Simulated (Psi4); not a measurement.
# One shape, several levels: doublet [As2]−

We compute a comparison of 6 runs (U-r2SCAN/def2-TZVPPD, U-revPBE/def2-TZVPPD, UBLYP/def2-TZVPPD, UM06-2X/def2-TZVPPD, UM06-L/def2-TZVPPD, USVWN5/def2-TZVPPD) of doublet [As2]−. 

The calculation is run with Psi4 1.11.

2 further runs of the same task are left out: 1 that didn't finish, 1 set aside as unsound or not needed.

## 1. Starting point

[As2]−: 2 atoms, total charge -1, spin state doublet. As SMILES of the parent species, `[As]#[As]`. Geometry: relaxed at PBE0-D4/def2-TZVP. That shape belongs to the parent species and isn't relaxed for this state.

Bond lengths: As1–As2 2.089 Å.

## 2. Energy and forces at U-r2SCAN/def2-TZVPPD (run 1)

Input file as2.dat:

```
memory 2200 mb

molecule system {
  -1 2
  As     0.000000     0.000000     0.002480
  As     0.000000     0.000000     2.091490
  symmetry c1
  no_reorient
  no_com
}

set basis def2-TZVPPD
set reference uks
set puream true
set e_convergence 1e-09
set d_convergence 1e-08
set scf_type pk
set dft_radial_points 99
set dft_spherical_points 590
set maxiter 100

gradient("r2scan")
```

Command:

```
psi4 -i as2.dat -o as2.out -n 1
```

as2.out:

```text
[...]
  Running in c1 symmetry.
[...]
  Nuclear repulsion =  275.859848645832244
[...]
  Multiplicity = 2
[...]
  Nalpha       = 34
  Nbeta        = 33
[...]
    Number of basis functions: 108
[...]
   @UKS iter   1: -4469.12166130382775   -3.47070e+00   3.69448e-02 DIIS/ADIIS
[...]
   @UKS iter  10: -4471.76935248666177   -6.09361e-11   8.85989e-09 DIIS
[...]
   @S^2 Observed:                7.563686019E-01
[...]
    Orbital Energies [Eh]
    ---------------------
    Alpha Occupied:
       1A   -425.023555     2A   -425.023543     3A    -53.411056
       4A    -53.411024     5A    -47.666979     6A    -47.666959
       7A    -47.665828     8A    -47.665809     9A    -47.665128
      10A    -47.665096    11A     -6.700698    12A     -6.700552
      13A     -4.739759    14A     -4.739652    15A     -4.735156
      16A     -4.733964    17A     -4.733858    18A     -4.733800
      19A     -1.320966    20A     -1.316293    21A     -1.313033
      22A     -1.312905    23A     -1.312359    24A     -1.312305
      25A     -1.312301    26A     -1.310200    27A     -1.306234
      28A     -1.303841    29A     -0.404400    30A     -0.231328
      31A     -0.042027    32A     -0.036631    33A     -0.036543
      34A      0.072918
[...]
  @UKS Final Energy: -4471.76935248666177
   => Energetics <=
    Nuclear Repulsion Energy =            275.8598486458322441
    One-Electron Energy =               -6795.6562587446987891
    Two-Electron Energy =                2214.3811477771250793
    DFT Exchange-Correlation Energy =    -166.3540901649205921
    Empirical Dispersion Energy =           0.0000000000000000
    VV10 Nonlocal Energy =                  0.0000000000000000
    Total Energy =                      -4471.7693524866617736
[...]
 Multipole Moments:
 ------------------------------------------------------------------------------------
     Multipole            Electronic (a.u.)      Nuclear  (a.u.)        Total (a.u.)
 ------------------------------------------------------------------------------------
 L = 1.  Multiply by 2.5417464519 to convert [e a0] to [Debye]
 Dipole X            :         -0.0000000            0.0000000           -0.0000000
 Dipole Y            :         -0.0000000            0.0000000           -0.0000000
 Dipole Z            :       -132.5604988          130.5819839           -1.9785149
 Magnitude           :                                                    1.9785149
[...]
  -Total Gradient:
     Atom            X                  Y                   Z
    ------   -----------------  -----------------  -----------------
       1       -0.000000000002     0.000000000002     0.046017528183
       2        0.000000000000     0.000000000000    -0.046017528261
[...]
```

Wall time 71 s (1 thread of AMD EPYC 7R43 (Zen 3), shared host); peak memory 0.85 GiB.

## 3. Energy and gradient at U-revPBE/def2-TZVPPD (run 2)

Input file job.json:

```json
{
  "schema_name": "qcschema_input",
  "schema_version": 1,
  "molecule": {
    "schema_name": "qcschema_molecule",
    "schema_version": 2,
    "symbols": ["As", "As"],
    "geometry": [0.0, 0.0, 0.00468652, 0.0, 0.0, 3.95234329],
    "molecular_charge": -1,
    "molecular_multiplicity": 2,
    "fix_symmetry": "c1",
    "fix_com": true,
    "fix_orientation": true
  },
  "driver": "gradient",
  "model": {
    "method": "revpbe",
    "basis": "def2-TZVPPD"
  },
  "keywords": {
    "reference": "uks",
    "puream": true,
    "e_convergence": 1e-09,
    "d_convergence": 1e-08,
    "scf_type": "pk",
    "dft_radial_points": 99,
    "dft_spherical_points": 590,
    "maxiter": 100
  }
}
```

Command:

```
psi4 --qcschema job.json -n 1 --memory 2200MB
```

stdout:

```text
[...]
  Running in c1 symmetry.
[...]
  Nuclear repulsion =  275.859848879415097
[...]
  Multiplicity = 2
[...]
  Nalpha       = 34
  Nbeta        = 33
[...]
    Number of basis functions: 108
[...]
   @UKS iter   1: -4468.64433029566499   -3.20075e+00   3.77561e-02 ADIIS/DIIS
[...]
   @UKS iter  10: -4471.43105352322527   -8.36735e-11   6.30223e-09 DIIS
[...]
   @S^2 Observed:                7.526538357E-01
[...]
    Orbital Energies [Eh]
    ---------------------
    Alpha Occupied:
       1A   -423.917261     2A   -423.917251     3A    -52.972108
       4A    -52.972063     5A    -47.346413     6A    -47.346392
       7A    -47.344762     8A    -47.344742     9A    -47.344375
      10A    -47.344340    11A     -6.505140    12A     -6.505013
      13A     -4.608486    14A     -4.608386    15A     -4.603973
      16A     -4.602689    17A     -4.602622    18A     -4.602523
      19A     -1.284620    20A     -1.280124    21A     -1.276865
      22A     -1.276860    23A     -1.276181    24A     -1.276087
      25A     -1.275915    26A     -1.274378    27A     -1.270181
      28A     -1.267972    29A     -0.376936    30A     -0.211305
      31A     -0.029653    32A     -0.024865    33A     -0.022714
      34A      0.082702
[...]
  @UKS Final Energy: -4471.43105352322527
   => Energetics <=
    Nuclear Repulsion Energy =            275.8598488794150967
    One-Electron Energy =               -6794.6082793211517128
    Two-Electron Energy =                2213.2674591499262533
    DFT Exchange-Correlation Energy =    -165.9500822314148820
    Empirical Dispersion Energy =           0.0000000000000000
    VV10 Nonlocal Energy =                  0.0000000000000000
    Total Energy =                      -4471.4310535232252732
[...]
 Multipole Moments:
 ------------------------------------------------------------------------------------
     Multipole            Electronic (a.u.)      Nuclear  (a.u.)        Total (a.u.)
 ------------------------------------------------------------------------------------
 L = 1.  Multiply by 2.5417464519 to convert [e a0] to [Debye]
 Dipole X            :          0.0000000            0.0000000            0.0000000
 Dipole Y            :          0.0000000            0.0000000            0.0000000
 Dipole Z            :       -132.5604984          130.5819837           -1.9785147
 Magnitude           :                                                    1.9785147
[...]
  -Total Gradient:
     Atom            X                  Y                   Z
    ------   -----------------  -----------------  -----------------
       1       -0.000000000002    -0.000000000001     0.059421029144
       2       -0.000000000000    -0.000000000000    -0.059421029117
[...]
```

The result, in JSON:

```text
{
 "driver": "gradient",
 "model": {
  "method": "revpbe",
  "basis": "def2-TZVPPD"
 },
 "success": true,
 "return_result": [-1.897256538534475e-12, -1.4196246230805262e-12, 0.059421029144106075, -3.843636755882878e-13, -3.975629110231987e-13, -0.05942102911743591],
 "properties": {
  "calcinfo_nbasis": 108,
  "calcinfo_nmo": 108,
  "calcinfo_nalpha": 34,
  "calcinfo_nbeta": 33,
  "calcinfo_natom": 2,
  "nuclear_repulsion_energy": 275.8598488794151,
  "return_energy": -4471.431053523225,
  "return_gradient": [-1.897256538534475e-12, -1.4196246230805262e-12, 0.059421029144106075, -3.843636755882878e-13, -3.975629110231987e-13, -0.05942102911743591],
  "scf_one_electron_energy": -6794.608279321152,
  "scf_two_electron_energy": 2213.2674591499263,
  "scf_xc_energy": -165.95008223141488,
  "scf_dipole_moment": [1.8360798886201406e-13, 1.320354892836846e-13, -1.9785146838541436],
  "scf_total_energy": -4471.431053523225,
  "scf_total_gradient": [-1.897256538534475e-12, -1.4196246230805262e-12, 0.059421029144106075, -3.843636755882878e-13, -3.975629110231987e-13, -0.05942102911743591],
  "scf_iterations": 10
 }
}
```

Run time: 45 s. Hardware: 1 thread of AMD EPYC 7R43 (Zen 3), shared host; peak memory 0.77 GiB.

## 4. Energy and forces at UBLYP/def2-TZVPPD (run 3)

Input file run.py:

```python
import psi4

psi4.set_memory('2200 MB')
psi4.set_num_threads(1)
psi4.set_output_file('output.dat', False)

molecule = psi4.geometry("""
-1 2
As     0.00000000     0.00000000     0.00468652
As     0.00000000     0.00000000     3.95234329
units au
symmetry c1
""")

psi4.set_options({
    'basis': 'def2-TZVPPD',
    'reference': 'uks',
    'puream': True,
    'e_convergence': 1e-09,
    'd_convergence': 1e-08,
    'scf_type': 'pk',
    'dft_radial_points': 99,
    'dft_spherical_points': 590,
    'maxiter': 100,
})

e_tot = psi4.gradient('BLYP')
print('gradient / Eh bohr^-1')
print(e_tot.np.round(6))
for k, v in sorted(psi4.core.scalar_variables().items()):
    print(f'{k:45s} {v:18.10f}')
```

Command:

```
python run.py
```

output.dat:

```text
[...]
  Running in c1 symmetry.
[...]
  Nuclear repulsion =  275.859848879415097
[...]
  Multiplicity = 2
[...]
  Nalpha       = 34
  Nbeta        = 33
[...]
    Number of basis functions: 108
[...]
   @UKS iter   1: -4469.06543712675466   -3.15947e+00   3.79679e-02 ADIIS/DIIS
[...]
   @UKS iter  14: -4471.88751864896676   -1.04592e-10   2.61515e-09 DIIS
[...]
   @S^2 Observed:                7.516566783E-01
[...]
    Orbital Energies [Eh]
    ---------------------
    Alpha Occupied:
       1A   -424.015366     2A   -424.015356     3A    -52.987643
       4A    -52.987596     5A    -47.381335     6A    -47.381315
       7A    -47.379716     8A    -47.379696     9A    -47.379351
      10A    -47.379317    11A     -6.489177    12A     -6.489059
      13A     -4.598877    14A     -4.598777    15A     -4.594794
      16A     -4.593501    17A     -4.593156    18A     -4.593056
      19A     -1.281912    20A     -1.277344    21A     -1.273858
      22A     -1.273830    23A     -1.273186    24A     -1.273153
      25A     -1.273114    26A     -1.271591    27A     -1.267452
      28A     -1.265251    29A     -0.372503    30A     -0.208260
      31A     -0.023205    32A     -0.018015    33A     -0.014149
      34A      0.089753
[...]
  @UKS Final Energy: -4471.88751864896676
   => Energetics <=
    Nuclear Repulsion Energy =            275.8598488794150967
    One-Electron Energy =               -6794.3107916917142575
    Two-Electron Energy =                2212.9457204725686097
    DFT Exchange-Correlation Energy =    -166.3822963092363807
    Empirical Dispersion Energy =           0.0000000000000000
    VV10 Nonlocal Energy =                  0.0000000000000000
    Total Energy =                      -4471.8875186489667612
[...]
 Multipole Moments:
 ------------------------------------------------------------------------------------
     Multipole            Electronic (a.u.)      Nuclear  (a.u.)        Total (a.u.)
 ------------------------------------------------------------------------------------
 L = 1.  Multiply by 2.5417464519 to convert [e a0] to [Debye]
 Dipole X            :         -0.0000000            0.0000000           -0.0000000
 Dipole Y            :         -0.0000000            0.0000000           -0.0000000
 Dipole Z            :         -0.0000000            0.0000000           -0.0000000
 Magnitude           :                                                    0.0000000
[...]
  -Total Gradient:
     Atom            X                  Y                   Z
    ------   -----------------  -----------------  -----------------
       1       -0.000000000001    -0.000000000001     0.062859631526
       2        0.000000000001    -0.000000000001    -0.062859631529
[...]
```

The script printed:

```text
gradient / Eh bohr^-1
[[-0.      -0.       0.06286]
 [ 0.      -0.      -0.06286]]
CURRENT ENERGY                                  -4471.8875186490
CURRENT REFERENCE ENERGY                        -4471.8875186490
DD SOLVATION ENERGY                                 0.0000000000
DFT FUNCTIONAL TOTAL ENERGY                     -4471.8875186490
DFT TOTAL ENERGY                                -4471.8875186490
DFT VV10 ENERGY                                     0.0000000000
DFT XC ENERGY                                    -166.3822963092
GRID ELECTRONS ALPHA                               34.0000005735
GRID ELECTRONS BETA                                33.0000005746
GRID ELECTRONS TOTAL                               67.0000011481
NUCLEAR REPULSION ENERGY                          275.8598488794
ONE-ELECTRON ENERGY                             -6794.3107916917
PCM POLARIZATION ENERGY                             0.0000000000
PE ENERGY                                           0.0000000000
SCF ITERATION ENERGY                            -4471.8875186490
SCF ITERATIONS                                     14.0000000000
SCF TOTAL ENERGY                                -4471.8875186490
TWO-ELECTRON ENERGY                              2212.9457204726
XC GRID RADIAL POINTS                              99.0000000000
XC GRID SPHERICAL POINTS                          590.0000000000
XC GRID TOTAL POINTS                           109028.0000000000
```

Wall time 50 s (1 thread of AMD EPYC 7R43 (Zen 3), shared host); peak memory 0.77 GiB.

Runs 4 to 5 aren't shown in full; the table further down has their settings and results.

## 5. Energy and forces at USVWN5/def2-TZVPPD (run 6)

Input file as2.xyz:

```xyz
2
As2
As     0.000000     0.000000     0.002480
As     0.000000     0.000000     2.091490
```

Input file calc.py:

```python
import psi4

psi4.set_memory(2200000000)
psi4.set_num_threads(1)
psi4.set_output_file('as2.out', False)

with open('as2.xyz') as f:
    atoms = ''.join(f.readlines()[2:])
geom = psi4.geometry('-1 2\n' + atoms + 'symmetry c1\nno_reorient\nno_com')

psi4.set_options({
    'basis': 'def2-TZVPPD',
    'reference': 'uks',
    'puream': True,
    'e_convergence': 1e-09,
    'd_convergence': 1e-06,
    'scf_type': 'pk',
    'dft_radial_points': 99,
    'dft_spherical_points': 590,
    'maxiter': 150,
    'level_shift': 0.3,
    'level_shift_cutoff': 1e-09,
})

e, wfn = psi4.gradient("scf", dft_functional={"name": "SVWN5", "x_functionals": {"LDA_X": {}}, "c_functionals": {"LDA_C_VWN": {}}}, return_wfn=True)
psi4.oeprop(wfn, "LOWDIN_CHARGES", "MULLIKEN_CHARGES", "MAYER_INDICES", title="SCF")
print('gradient / Eh bohr^-1')
print(e.np.round(6))
print(f'energy = {wfn.energy():.10f} Eh')
```

Command:

```
python calc.py
```

as2.out:

```text
[...]
  Running in c1 symmetry.
[...]
  Nuclear repulsion =  275.859848645832244
[...]
  Multiplicity = 2
[...]
  Nalpha       = 34
  Nbeta        = 33
[...]
    Number of basis functions: 108
[...]
   @UKS iter   1: -4462.44304293742971   -3.17692e+00   3.78937e-02 ADIIS/DIIS/SHIFT
[...]
   @UKS iter  16: -4465.24995235301867   -7.12134e-10   9.74021e-08 DIIS/SHIFT
[...]
   @S^2 Observed:                7.508136622E-01
[...]
    Orbital Energies [Eh]
    ---------------------
    Alpha Occupied:
       1A   -423.138797     2A   -423.138780     3A    -52.896615
       4A    -52.896548     5A    -47.338539     6A    -47.338514
       7A    -47.336717     8A    -47.336692     9A    -47.336485
      10A    -47.336440    11A     -6.475491    12A     -6.475367
      13A     -4.600422    14A     -4.600320    15A     -4.596220
      16A     -4.594900    17A     -4.594568    18A     -4.594465
      19A     -1.298736    20A     -1.294129    21A     -1.290602
      22A     -1.290529    23A     -1.289870    24A     -1.289851
      25A     -1.289798    26A     -1.288365    27A     -1.284118
      28A     -1.281951    29A     -0.387145    30A     -0.221052
      31A     -0.037236    32A     -0.033204    33A     -0.027580
      34A      0.079964
[...]
  @UKS Final Energy: -4465.24995235301867
   => Energetics <=
    Nuclear Repulsion Energy =            275.8598486458322441
    One-Electron Energy =               -6794.0357212388598782
    Two-Electron Energy =                2212.6286302697253632
    DFT Exchange-Correlation Energy =    -159.7027100297159734
    Empirical Dispersion Energy =           0.0000000000000000
    VV10 Nonlocal Energy =                  0.0000000000000000
    Total Energy =                      -4465.2499523530186707
[...]
 Multipole Moments:
 ------------------------------------------------------------------------------------
     Multipole            Electronic (a.u.)      Nuclear  (a.u.)        Total (a.u.)
 ------------------------------------------------------------------------------------
 L = 1.  Multiply by 2.5417464519 to convert [e a0] to [Debye]
 Dipole X            :         -0.0000000            0.0000000           -0.0000000
 Dipole Y            :          0.0000000            0.0000000            0.0000000
 Dipole Z            :       -132.5604994          130.5819839           -1.9785155
 Magnitude           :                                                    1.9785155
[...]
  -Total Gradient:
     Atom            X                  Y                   Z
    ------   -----------------  -----------------  -----------------
       1        0.000000000000    -0.000000000000     0.042088987177
       2        0.000000000001     0.000000000001    -0.042088987257
[...]
  Mulliken Charges: (a.u.)
   Center  Symbol    Alpha    Beta     Spin     Total
       1    AS    17.00000 16.50000  0.50000 -0.50000
       2    AS    17.00000 16.50000  0.50000 -0.50000
   Total alpha = 34.00000, Total beta = 33.00000, Total charge = -1.00000
  Lowdin Charges: (a.u.)
   Center  Symbol    Alpha    Beta     Spin     Total
       1    AS    17.00000 16.50000  0.50000 -0.50000
       2    AS    17.00000 16.50000  0.50000 -0.50000
  Total alpha = 34.00000, Total beta = 33.00000, Total charge = -1.00000
[...]
```

Standard output:

```text
gradient / Eh bohr^-1
[[ 0.       -0.        0.042089]
 [ 0.        0.       -0.042089]]
energy = -4465.2499523530 Eh
```

Run time: 51 s. Hardware: 1 thread of AMD EPYC 7R43 (Zen 3), shared host; peak memory 0.57 GiB.

## 6. All runs side by side

```
run                 level  density convergence threshold  iteration cap   energy (Eh)  HOMO energy (eV)  LUMO energy (eV)   ⟨S²⟩  wall time
  1  U-r2SCAN/def2-TZVPPD                          1e-08            100  -4471.769352              1.98              2.26  0.756       71 s
  2  U-revPBE/def2-TZVPPD                          1e-08            100  -4471.431054              2.25              2.34  0.753       45 s
  3     UBLYP/def2-TZVPPD                          1e-08            100  -4471.887519              2.44              2.46  0.752       50 s
  4   UM06-2X/def2-TZVPPD                          1e-08            100  -4471.807109              0.58              3.66  0.754       40 s
  5    UM06-L/def2-TZVPPD                          1e-08            100  -4471.654492              2.15              2.53  0.755       68 s
  6    USVWN5/def2-TZVPPD                          1e-06            150  -4465.249952              2.18                 –  0.751       51 s
```

## 7. Summary of results

| quantity | value |
| --- | --- |
| run 6: total energy | -4465.24995 Eh |
| run 6: HOMO energy (highest over α and β) | 2.18 eV |
| run 6: ⟨S²⟩ | 0.751 |
| run 6: largest force on an atom | 2.164 eV/Å |

Totals of different functionals can't be ranked against each other. In runs 1, 2, 3, 4, 5, 6 the HOMO lies above zero, so the outermost electron may be held by the basis alone. All runs together took 5.4 min, the longest 71 s.
